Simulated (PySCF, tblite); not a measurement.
# C10H10Fe: changes of charge

Wanted: changes of charge for C10H10Fe.

Programs: tblite 0.8.0 and PySCF 2.14.0, with routines of our own; each step states its level. All values are computed. Atoms count from 0.

## Step 1: The starting structure

21 atoms, charge 0, multiplicity 1; geometry from: start built from the parent or by distance geometry.

## Step 2: Geometry optimisation with GFN2-xTB

The job: settings as JSON, then the geometry in Å.

```
{"job": {"kind": "relax", "xc": "GFN2-xTB", "basis": "xTB"}, "charge": 0, "multiplicity": 1}
Fe     0.016600    -0.004400    -0.004900
C      1.200700     0.008400     1.615100
C      0.393500     1.147600     1.639000
C     -0.983400     0.732600     1.613700
C     -0.987700    -0.711600     1.646600
C      0.359400    -1.153400     1.628600
C      1.213200     0.006900    -1.648400
C      0.386400     1.163600    -1.631700
C     -0.971900     0.707600    -1.637300
C     -0.990600    -0.713900    -1.630500
C      0.367500    -1.156000    -1.643200
H      2.291700    -0.009700     1.619400
H      0.704000     2.192100     1.631800
H     -1.852700     1.358100     1.603000
H     -1.874300    -1.328600     1.614200
H      0.698000    -2.186000     1.639200
H      2.302800     0.007000    -1.614800
H      0.708200     2.178600    -1.620200
H     -1.863700     1.360400    -1.606600
H     -1.852900    -1.348000    -1.605700
H      0.703100    -2.175000    -1.611000
```

On the command line:

```
OMP_NUM_THREADS=4 python redox_run.py task.json out
```

One launch serves the whole session: the jobs run in the order shown.

The log of the run:

```text
step      E/eV     max force
  0    -804.74580    1.408
  1    -804.82236    0.624
  2    -804.84478    0.325
  3    -804.86658    0.255
  4    -804.87387    0.196
  5    -804.88452    0.214
  6    -804.89957    0.305
  7    -804.92481    0.368
  8    -804.95120    0.360
  9    -804.97057    0.277
 10    -804.98453    0.246
 11    -805.00006    0.285
 12    -805.01565    0.282
 13    -805.02702    0.216
 14    -805.03289    0.208
 15    -805.03582    0.131
 16    -805.03769    0.091
 17    -805.03854    0.052
 18    -805.03891    0.052
 19    -805.03923    0.046
 20    -805.03961    0.056
 21    -805.03989    0.047
 22    -805.04003    0.024
 23    -805.04008    0.018
 24    -805.04013    0.018
 25    -805.04017    0.016
 26    -805.04020    0.012
 27    -805.04022    0.012
 28    -805.04023    0.009
```

Step by step:

| step | energy from step 0 (eV) | largest force (eV/Å) |
| --- | --- | --- |
| 0 | 0.0000 | 1.4083 |
| 1 | -0.0766 | 0.6235 |
| 2 | -0.0990 | 0.3253 |
| 3 | -0.1208 | 0.2550 |
| 4 | -0.1281 | 0.1958 |
| 5 | -0.1387 | 0.2143 |
| 6 | -0.1538 | 0.3050 |
| 7 | -0.1790 | 0.3676 |
| 8 | -0.2054 | 0.3600 |
| 9 | -0.2248 | 0.2767 |
| 10 | -0.2387 | 0.2461 |
| 11 | -0.2543 | 0.2853 |
| 12 | -0.2699 | 0.2817 |
| 13 | -0.2812 | 0.2162 |
| 14 | -0.2871 | 0.2079 |
| 15 | -0.2900 | 0.1309 |
| 16 | -0.2919 | 0.0909 |
| 17 | -0.2927 | 0.0521 |
| 18 | -0.2931 | 0.0523 |
| 19 | -0.2934 | 0.0457 |
| 20 | -0.2938 | 0.0556 |
| 21 | -0.2941 | 0.0468 |
| 22 | -0.2942 | 0.0237 |
| 23 | -0.2943 | 0.0180 |
| 24 | -0.2943 | 0.0179 |
| 25 | -0.2944 | 0.0162 |
| 26 | -0.2944 | 0.0122 |
| 27 | -0.2944 | 0.0122 |
| 28 | -0.2944 | 0.0093 |

Close pairs (by a distance rule), those that changed most:

| bond | before (Å) | after (Å) | change (Å) |
| --- | --- | --- | --- |
| Fe0–C1 | 2.007 | 2.160 | +0.153 |
| Fe0–C5 | 2.026 | 2.159 | +0.132 |
| Fe0–C10 | 2.033 | 2.159 | +0.126 |
| Fe0–C6 | 2.033 | 2.158 | +0.125 |
| Fe0–C8 | 2.037 | 2.159 | +0.122 |
| Fe0–C7 | 2.037 | 2.158 | +0.121 |
| Fe0–C9 | 2.040 | 2.159 | +0.119 |
| Fe0–C3 | 2.040 | 2.158 | +0.117 |

The final coordinates are the input of the step that follows.

## Step 3: Vibrational analysis with GFN2-xTB

The job: settings as JSON, then the geometry in Å.

```
{"job": {"kind": "ir", "xc": "GFN2-xTB", "basis": "xTB"}, "charge": 0, "multiplicity": 1}
Fe     0.000091     0.003143    -0.000669
C      1.199797    -0.000315     1.795699
C      0.374794     1.147509     1.791872
C     -0.971723     0.717255     1.788665
C     -0.978941    -0.696316     1.790282
C      0.363240    -1.139785     1.794300
C      1.202044     0.000839    -1.793400
C      0.371606     1.144869    -1.793435
C     -0.973077     0.708956    -1.793530
C     -0.973949    -0.704500    -1.793028
C      0.370302    -1.142092    -1.792801
H      2.274565    -0.006060     1.861818
H      0.711901     2.168586     1.851320
H     -1.838019     1.353580     1.847381
H     -1.852091    -1.323496     1.848920
H      0.690758    -2.163600     1.856278
H      2.277153     0.000281    -1.852502
H      0.704432     2.167024    -1.853144
H     -1.842349     1.341363    -1.853561
H     -1.843943    -1.336277    -1.852358
H      0.701303    -2.164882    -1.851823
```

The log of the run:

```text
mode    cm-1     km/mol
  1      12.8      0.00
  2      91.7      0.00
  3      91.9      0.00
  4     135.4      0.00
  5     221.7      0.00
  6     221.8      0.00
  7     310.8      7.37
  8     370.7      9.96
  9     370.9      9.89
 10     520.0      0.00
 11     520.0      0.00
 12     527.7      0.00
 13     527.7      0.00
 14     760.4      6.26
 15     767.3      0.00
 16     771.3      0.00
 17     771.3      0.00
 18     774.5      0.00
 19     774.9      0.00
 20     781.9      0.00
 21     781.9      0.00
 22     789.7     11.71
 23     790.1     11.68
 24     817.6      0.01
 25     817.7      0.01
 26     827.9      0.00
 27     828.1      0.00
 28    1031.4      0.03
 29    1031.6      0.01
 30    1032.8     11.08
 31    1033.0     11.09
 32    1060.2      0.00
 33    1060.4      0.00
 34    1066.4      0.00
 35    1066.5      0.01
 36    1165.2      0.00
 37    1171.6     17.26
 38    1209.6      0.00
 39    1209.8      0.01
 40    1343.6      0.00
 41    1343.6      0.00
 42    1370.9      0.00
 43    1371.0      0.00
 44    1408.7     16.10
 45    1408.9     15.88
 46    1410.2      0.11
 47    1410.4      0.04
 48    3101.1      0.12
 49    3101.7      0.35
 50    3105.6      0.16
 51    3106.1      0.24
 52    3117.9    109.16
 53    3118.5     54.58
 54    3119.2    132.96
 55    3119.5     10.29
 56    3124.2      0.93
 57    3125.5     19.55
ZPE 420.624  H(298)-E 450.432  G(298)-E 332.645 kJ/mol  S 395.06 J/(mol K)
```

Which atoms move in the most intense modes:

| cm⁻¹ | km/mol | atoms |
| --- | --- | --- |
| 790 | 11.7 | H13 16 %, H18 16 %, H15 13 %, H20 12 % |
| 1172 | 17.3 |  |
| 1409 | 16.1 | C8 11 %, C10 10 % |
| 1409 | 15.9 |  |
| 3118 | 109.2 | H12 33 %, H14 28 %, H11 18 % |
| 3118 | 54.6 | H19 31 %, H16 28 %, H18 14 %, H17 13 % |
| 3119 | 133.0 | H13 21 %, H15 19 %, H11 18 %, H20 15 % |
| 3126 | 19.6 | H13 13 %, H14 12 %, H17 11 % |

## Step 4: Single point (C₁₀H₁₀Fe): PBE0-D3(BJ)/ma-def2-TZVP

Geometry: PBE0-D3(BJ)/def2-SVP.

The job: settings as JSON, then the geometry in Å.

```
{"job": {"kind": "sp", "xc": "PBE0", "basis": "ma-def2-TZVP", "d3": "d3bj", "grid": 2}, "charge": 0, "multiplicity": 1}
Fe     0.000321     0.001711     0.000374
C      1.211434    -0.000304     1.638148
C      0.376095     1.155187     1.635854
C     -0.980919     0.717968     1.634323
C     -0.984428    -0.707779     1.635260
C      0.370408    -1.151654     1.637345
C      1.212814     0.001082    -1.637397
C      0.374985     1.154611    -1.636754
C     -0.980939     0.714428    -1.636074
C     -0.981281    -0.711200    -1.635850
C      0.374426    -1.152037    -1.636375
H      2.300191    -0.003008     1.619510
H      0.715138     2.189793     1.615236
H     -1.860150     1.359983     1.611914
H     -1.866789    -1.345515     1.613711
H      0.704361    -2.187940     1.618152
H      2.301558     0.000811    -1.617774
H      0.711723     2.189982    -1.616711
H     -1.861608     1.354517    -1.614996
H     -1.862252    -1.350867    -1.614579
H      0.710647    -2.187569    -1.616088
```

The log of the run:

```text
coarse grid: 83976 points
cycle   1  E = -1636.8211650964  dE =  1.438e+01  |g| = 7.035e+00  |ddm| = 1.715e+01
cycle   2  E = -1532.2013008728  dE =  1.046e+02  |g| = 2.901e+01  |ddm| = 9.010e+01
cycle   3  E = -1607.1976616469  dE = -7.500e+01  |g| = 1.826e+01  |ddm| = 3.817e+01
cycle   4  E = -1624.8998625853  dE = -1.770e+01  |g| = 1.406e+01  |ddm| = 2.378e+01
cycle   5  E = -1636.9402066874  dE = -1.204e+01  |g| = 1.003e+01  |ddm| = 2.676e+01
cycle   6  E = -1645.2053641034  dE = -8.265e+00  |g| = 6.229e+00  |ddm| = 1.067e+01
cycle   7  E = -1646.0503890174  dE = -8.450e-01  |g| = 5.807e+00  |ddm| = 1.605e+00
cycle   8  E = -1645.6054236950  dE =  4.450e-01  |g| = 6.088e+00  |ddm| = 1.545e+00
cycle   9  E = -1645.5746757668  dE =  3.075e-02  |g| = 6.146e+00  |ddm| = 9.652e-01
cycle  10  E = -1628.5064172058  dE =  1.707e+01  |g| = 8.469e+00  |ddm| = 4.973e+02
cycle  11  E = -1648.1131236743  dE = -1.961e+01  |g| = 3.919e+00  |ddm| = 4.969e+02
cycle  12  E = -1646.7685763030  dE =  1.345e+00  |g| = 5.688e+00  |ddm| = 2.710e+00
cycle  13  E = -1647.8300688994  dE = -1.061e+00  |g| = 4.630e+00  |ddm| = 1.603e+00
cycle  14  E = -1650.2045198927  dE = -2.374e+00  |g| = 6.456e-01  |ddm| = 3.608e+00
cycle  15  E = -1650.1091525702  dE =  9.537e-02  |g| = 1.231e+00  |ddm| = 2.170e+00
cycle  16  E = -1650.2637355278  dE = -1.546e-01  |g| = 5.089e-01  |ddm| = 7.298e-01
cycle  17  E = -1650.2891994152  dE = -2.546e-02  |g| = 2.344e-01  |ddm| = 2.926e-01
cycle  18  E = -1650.2952144686  dE = -6.015e-03  |g| = 7.707e-02  |ddm| = 1.906e-01
cycle  19  E = -1650.2964484408  dE = -1.234e-03  |g| = 3.486e-02  |ddm| = 1.446e-01
cycle  20  E = -1650.2965949767  dE = -1.465e-04  |g| = 7.480e-03  |ddm| = 2.447e-02
cycle  21  E = -1650.2966053474  dE = -1.037e-05  |g| = 6.197e-04  |ddm| = 1.015e-02
cycle  22  E = -1650.2966054310  dE = -8.354e-08  |g| = 2.393e-04  |ddm| = 1.271e-03
final grid: 179056 points
cycle  23  E = -1650.2967539288  dE = -2.054e-07  |g| = 1.172e-03  |ddm| = 2.628e-02
cycle  24  E = -1650.2967483033  dE =  5.625e-06  |g| = 7.093e-03  |ddm| = 5.843e-03
cycle  25  E = -1650.2967540839  dE = -5.781e-06  |g| = 2.613e-04  |ddm| = 4.457e-03
cycle  26  E = -1650.2967540992  dE = -1.522e-08  |g| = 4.368e-05  |ddm| = 4.052e-04
cycle  27  E = -1650.2967540999  dE = -7.149e-10  |g| = 2.266e-05  |ddm| = 1.298e-04
converged SCF energy = -1650.2967540999
```

It took 67 s on 4 threads of AMD EPYC 7R43, shared host; peak memory 3.5 GiB.

## Step 5: Optimising the geometry with GFN2-xTB

This step treats C₁₀H₁₀Fe+ (doublet).

The job: settings as JSON, then the geometry in Å.

```
{"job": {"kind": "relax", "xc": "GFN2-xTB", "basis": "xTB"}, "charge": 1, "multiplicity": 2}
Fe     0.014200    -0.002200    -0.005700
C      1.192000     0.008200     1.739000
C      0.395200     1.145700     1.720700
C     -0.983000     0.739100     1.635200
C     -0.990300    -0.708800     1.670100
C      0.355800    -1.147800     1.713800
C      1.205100     0.007900    -1.772200
C      0.386100     1.161300    -1.714900
C     -0.972800     0.711000    -1.659800
C     -0.991700    -0.714400    -1.653300
C      0.366700    -1.151100    -1.727000
H      2.284400    -0.012400     1.774600
H      0.713900     2.188700     1.726000
H     -1.849100     1.369500     1.612300
H     -1.876400    -1.327100     1.626300
H      0.697900    -2.180600     1.738500
H      2.296000     0.007700    -1.769900
H      0.713900     2.175500    -1.716700
H     -1.862700     1.367000    -1.617600
H     -1.852200    -1.351500    -1.616700
H      0.708000    -2.169600    -1.707500
```

The log of the run:

```text
step      E/eV     max force
  0    -793.38025    1.558
  1    -793.45609    0.625
  2    -793.47748    0.281
  3    -793.49728    0.256
  4    -793.50433    0.200
  5    -793.51306    0.198
  6    -793.52625    0.268
  7    -793.55172    0.406
  8    -793.58188    0.440
  9    -793.60461    0.420
 10    -793.61976    0.376
 11    -793.63190    0.301
 12    -793.64237    0.271
 13    -793.65085    0.180
 14    -793.65522    0.104
 15    -793.65736    0.091
 16    -793.65914    0.103
 17    -793.66045    0.068
 18    -793.66109    0.055
 19    -793.66141    0.047
 20    -793.66167    0.041
 21    -793.66188    0.036
 22    -793.66199    0.021
 23    -793.66204    0.015
 24    -793.66207    0.018
 25    -793.66212    0.021
 26    -793.66216    0.019
 27    -793.66219    0.013
 28    -793.66222    0.012
 29    -793.66224    0.013
 30    -793.66227    0.011
 31    -793.66228    0.007
```

Relaxation path:

| step | energy from step 0 (eV) | largest force (eV/Å) |
| --- | --- | --- |
| 0 | 0.0000 | 1.5585 |
| 1 | -0.0758 | 0.6250 |
| 2 | -0.0972 | 0.2807 |
| 3 | -0.1170 | 0.2563 |
| 4 | -0.1241 | 0.2001 |
| 5 | -0.1328 | 0.1980 |
| 6 | -0.1460 | 0.2685 |
| 7 | -0.1715 | 0.4060 |
| 8 | -0.2016 | 0.4402 |
| 9 | -0.2244 | 0.4195 |
| 10 | -0.2395 | 0.3755 |
| 11 | -0.2516 | 0.3006 |
| 12 | -0.2621 | 0.2706 |
| 13 | -0.2706 | 0.1803 |
| 14 | -0.2750 | 0.1038 |
| 15 | -0.2771 | 0.0910 |
| 16 | -0.2789 | 0.1026 |
| 17 | -0.2802 | 0.0683 |
| 18 | -0.2808 | 0.0553 |
| 19 | -0.2812 | 0.0472 |
| 20 | -0.2814 | 0.0408 |
| 21 | -0.2816 | 0.0365 |
| 22 | -0.2817 | 0.0208 |
| 23 | -0.2818 | 0.0152 |
| 24 | -0.2818 | 0.0178 |
| 25 | -0.2819 | 0.0206 |
| 26 | -0.2819 | 0.0185 |
| 27 | -0.2819 | 0.0134 |
| 28 | -0.2820 | 0.0124 |
| 29 | -0.2820 | 0.0133 |
| 30 | -0.2820 | 0.0108 |
| 31 | -0.2820 | 0.0073 |

Close pairs (by a distance rule), those that changed most:

| bond | before (Å) | after (Å) | change (Å) |
| --- | --- | --- | --- |
| Fe0–C8 | 2.054 | 2.183 | +0.129 |
| Fe0–C9 | 2.058 | 2.184 | +0.126 |
| Fe0–C3 | 2.058 | 2.183 | +0.125 |
| Fe0–C5 | 2.094 | 2.202 | +0.107 |
| Fe0–C1 | 2.105 | 2.212 | +0.107 |
| Fe0–C4 | 2.078 | 2.184 | +0.106 |
| Fe0–C10 | 2.099 | 2.202 | +0.102 |
| Fe0–C7 | 2.101 | 2.200 | +0.099 |

The final coordinates are the input of the step that follows.

## Step 6: Infrared spectrum with GFN2-xTB

The job: settings as JSON, then the geometry in Å.

```
{"job": {"kind": "ir", "xc": "GFN2-xTB", "basis": "xTB"}, "charge": 1, "multiplicity": 2}
Fe     0.020968     0.004708    -0.000737
C      1.199009    -0.000423     1.871523
C      0.376454     1.150351     1.844757
C     -0.972507     0.723436     1.805427
C     -0.982756    -0.692334     1.808956
C      0.359651    -1.139050     1.849642
C      1.202076     0.001695    -1.870111
C      0.372108     1.147176    -1.847211
C     -0.973965     0.711415    -1.810567
C     -0.975141    -0.704244    -1.810513
C      0.370146    -1.142275    -1.847395
H      2.270244    -0.008286     1.978530
H      0.713297     2.169060     1.931911
H     -1.838443     1.360747     1.859493
H     -1.857425    -1.317094     1.866353
H      0.682047    -2.162128     1.940500
H      2.273584     0.000954    -1.973065
H      0.702266     2.168081    -1.933315
H     -1.843782     1.342764    -1.868125
H     -1.845701    -1.334633    -1.868112
H      0.698696    -2.163808    -1.932852
```

The log of the run:

```text
mode    cm-1     km/mol
  1       3.8      0.01
  2      65.6      1.22
  3      66.3      1.20
  4     153.1      0.00
  5     214.5      0.08
  6     214.7      0.02
  7     299.9     11.53
  8     300.5     11.43
  9     334.9     13.27
 10     482.4      0.00
 11     483.7      0.00
 12     502.8      0.01
 13     505.5      0.01
 14     766.1      0.00
 15     766.1      0.02
 16     775.3     40.80
 17     780.5      0.38
 18     782.2      0.01
 19     782.4      0.00
 20     807.6      0.03
 21     807.7      0.08
 22     815.7      9.84
 23     815.9      9.65
 24     837.6      0.00
 25     837.9      0.01
 26     839.0      0.02
 27     839.2      0.02
 28    1024.0     18.17
 29    1024.1     17.88
 30    1024.3      1.09
 31    1024.3      1.15
 32    1048.7      0.01
 33    1049.4      0.01
 34    1057.3      0.01
 35    1057.5      0.02
 36    1158.3      0.00
 37    1165.9      0.20
 38    1191.7      0.03
 39    1192.0      0.01
 40    1303.6      0.00
 41    1304.8      0.00
 42    1348.7      0.00
 43    1350.4      0.00
 44    1389.4      0.52
 45    1389.4      0.52
 46    1392.4      0.00
 47    1392.4      0.00
 48    3116.6      0.03
 49    3116.9      0.02
 50    3118.4      0.04
 51    3118.9      0.05
 52    3130.9      0.03
 53    3131.4      0.02
 54    3133.2      0.00
 55    3133.4      0.01
 56    3134.4      0.11
 57    3137.1      2.36
ZPE 418.937  H(298)-E 449.526  G(298)-E 323.075 kJ/mol  S 424.12 J/(mol K)
```

The strongest bands and the atoms that carry them (share of the mass-weighted mode):

| cm⁻¹ | km/mol | atoms |
| --- | --- | --- |
| 300 | 11.5 | Fe0 55 % |
| 300 | 11.4 | Fe0 55 % |
| 335 | 13.3 | Fe0 69 % |
| 775 | 40.8 | H16 11 %, H20 10 %, H17 10 % |
| 816 | 9.8 | H12 17 %, H17 15 %, H14 12 %, H19 12 % |
| 816 | 9.7 | H13 17 %, H18 15 %, H11 15 %, H16 13 % |
| 1024 | 18.2 | H20 20 %, H18 20 % |
| 1024 | 17.9 | H19 23 %, H16 16 %, H17 13 % |

## Step 7: Single point (C₁₀H₁₀Fe): PBE0-D3(BJ)/ma-def2-TZVP

Geometry: PBE0-D3(BJ)/def2-SVP, that of another charge or spin state.

The job: settings as JSON, then the geometry in Å.

```
{"job": {"kind": "sp", "xc": "PBE0", "basis": "ma-def2-TZVP", "d3": "d3bj", "grid": 2}, "charge": 0, "multiplicity": 1}
Fe    -0.002085     0.003936    -0.000460
C      1.202683    -0.000421     1.761993
C      0.377742     1.153263     1.717496
C     -0.980490     0.724463     1.655781
C     -0.987033    -0.704961     1.658772
C      0.366789    -1.146090     1.722546
C      1.204666     0.002106    -1.761241
C      0.374618     1.152274    -1.719956
C     -0.981820     0.717790    -1.658545
C     -0.982312    -0.711674    -1.658558
C      0.373589    -1.147170    -1.720175
H      2.292828    -0.005696     1.774695
H      0.725042     2.186384     1.709415
H     -1.856501     1.371453     1.621180
H     -1.868898    -1.344053     1.625808
H      0.704226    -2.182512     1.717501
H      2.294825     0.001558    -1.772900
H      0.717398     2.186924    -1.713183
H     -1.860585     1.361140    -1.625961
H     -1.861540    -1.354379    -1.625515
H      0.715525    -2.182106    -1.712662
```

The log of the run:

```text
coarse grid: 83976 points
cycle   1  E = -1636.4975933825  dE =  1.459e+01  |g| = 6.957e+00  |ddm| = 1.632e+01
cycle   2  E = -1525.9591870047  dE =  1.105e+02  |g| = 2.918e+01  |ddm| = 8.542e+01
cycle   3  E = -1603.4768753799  dE = -7.752e+01  |g| = 1.880e+01  |ddm| = 3.882e+01
cycle   4  E = -1622.0328529432  dE = -1.856e+01  |g| = 1.469e+01  |ddm| = 1.989e+01
cycle   5  E = -1634.5203983360  dE = -1.249e+01  |g| = 1.086e+01  |ddm| = 2.550e+01
cycle   6  E = -1642.8657672258  dE = -8.345e+00  |g| = 7.328e+00  |ddm| = 1.370e+01
cycle   7  E = -1645.2514790302  dE = -2.386e+00  |g| = 6.124e+00  |ddm| = 2.406e+00
cycle   8  E = -1646.1160420853  dE = -8.646e-01  |g| = 5.710e+00  |ddm| = 1.454e+00
cycle   9  E = -1644.9285512616  dE =  1.187e+00  |g| = 6.400e+00  |ddm| = 1.459e+00
cycle  10  E = -1632.1428628082  dE =  1.279e+01  |g| = 7.648e+00  |ddm| = 2.114e+02
cycle  11  E = -1644.1300446304  dE = -1.199e+01  |g| = 6.654e+00  |ddm| = 2.114e+02
cycle  12  E = -1642.9094646013  dE =  1.221e+00  |g| = 7.354e+00  |ddm| = 1.024e+00
cycle  13  E = -1648.5563402339  dE = -5.647e+00  |g| = 3.417e+00  |ddm| = 3.753e+00
cycle  14  E = -1649.9547301194  dE = -1.398e+00  |g| = 1.431e+00  |ddm| = 3.623e+00
cycle  15  E = -1650.2356620295  dE = -2.809e-01  |g| = 6.590e-01  |ddm| = 1.526e+00
cycle  16  E = -1650.2838064751  dE = -4.814e-02  |g| = 2.475e-01  |ddm| = 6.386e-01
cycle  17  E = -1650.2891966287  dE = -5.390e-03  |g| = 1.355e-01  |ddm| = 2.410e-01
cycle  18  E = -1650.2924014766  dE = -3.205e-03  |g| = 3.071e-02  |ddm| = 1.954e-01
cycle  19  E = -1650.2925330655  dE = -1.316e-04  |g| = 1.393e-02  |ddm| = 4.786e-02
cycle  20  E = -1650.2925736211  dE = -4.056e-05  |g| = 3.827e-03  |ddm| = 1.903e-02
cycle  21  E = -1650.2925758359  dE = -2.215e-06  |g| = 1.091e-03  |ddm| = 4.984e-03
final grid: 179056 points
cycle  22  E = -1650.2927826986  dE =  1.147e-07  |g| = 1.958e-03  |ddm| = 2.966e-02
cycle  23  E = -1650.2927757943  dE =  6.904e-06  |g| = 7.677e-03  |ddm| = 9.338e-03
cycle  24  E = -1650.2927823505  dE = -6.556e-06  |g| = 2.740e-03  |ddm| = 6.769e-03
cycle  25  E = -1650.2927834503  dE = -1.100e-06  |g| = 1.517e-04  |ddm| = 2.349e-03
cycle  26  E = -1650.2927834558  dE = -5.460e-09  |g| = 2.587e-05  |ddm| = 3.051e-04
converged SCF energy = -1650.2927834558
```

Run time: 63 s. Hardware: 4 threads of AMD EPYC 7R43, shared host; peak memory 3.5 GiB.

## Step 8: Single point (C₁₀H₁₀Fe+ (doublet)): PBE0-D3(BJ)/ma-def2-TZVP

Geometry: PBE0-D3(BJ)/def2-SVP.

The job, as its differences from that of step 7:

```diff
@@ -1,2 +1,2 @@
-{"job": {"kind": "sp", "xc": "PBE0", "basis": "ma-def2-TZVP", "d3": "d3bj", "grid": 2}, "charge": 0, "multiplicity": 1}
+{"job": {"kind": "sp", "xc": "PBE0", "basis": "ma-def2-TZVP", "d3": "d3bj", "grid": 2}, "charge": 1, "multiplicity": 2}
 Fe    -0.002085     0.003936    -0.000460
```

The log of the run:

```text
final grid: 179056 points
cycle   1  E = -1650.0619853278  dE =  8.499e-10  |g| = 7.527e-05  |ddm| = 8.513e-05
converged SCF energy = -1650.0619853278
```

Wall time 9.1 min (4 threads of AMD EPYC 7R43, shared host); peak memory 3.9 GiB.

(Continued in part 2 of 2.)
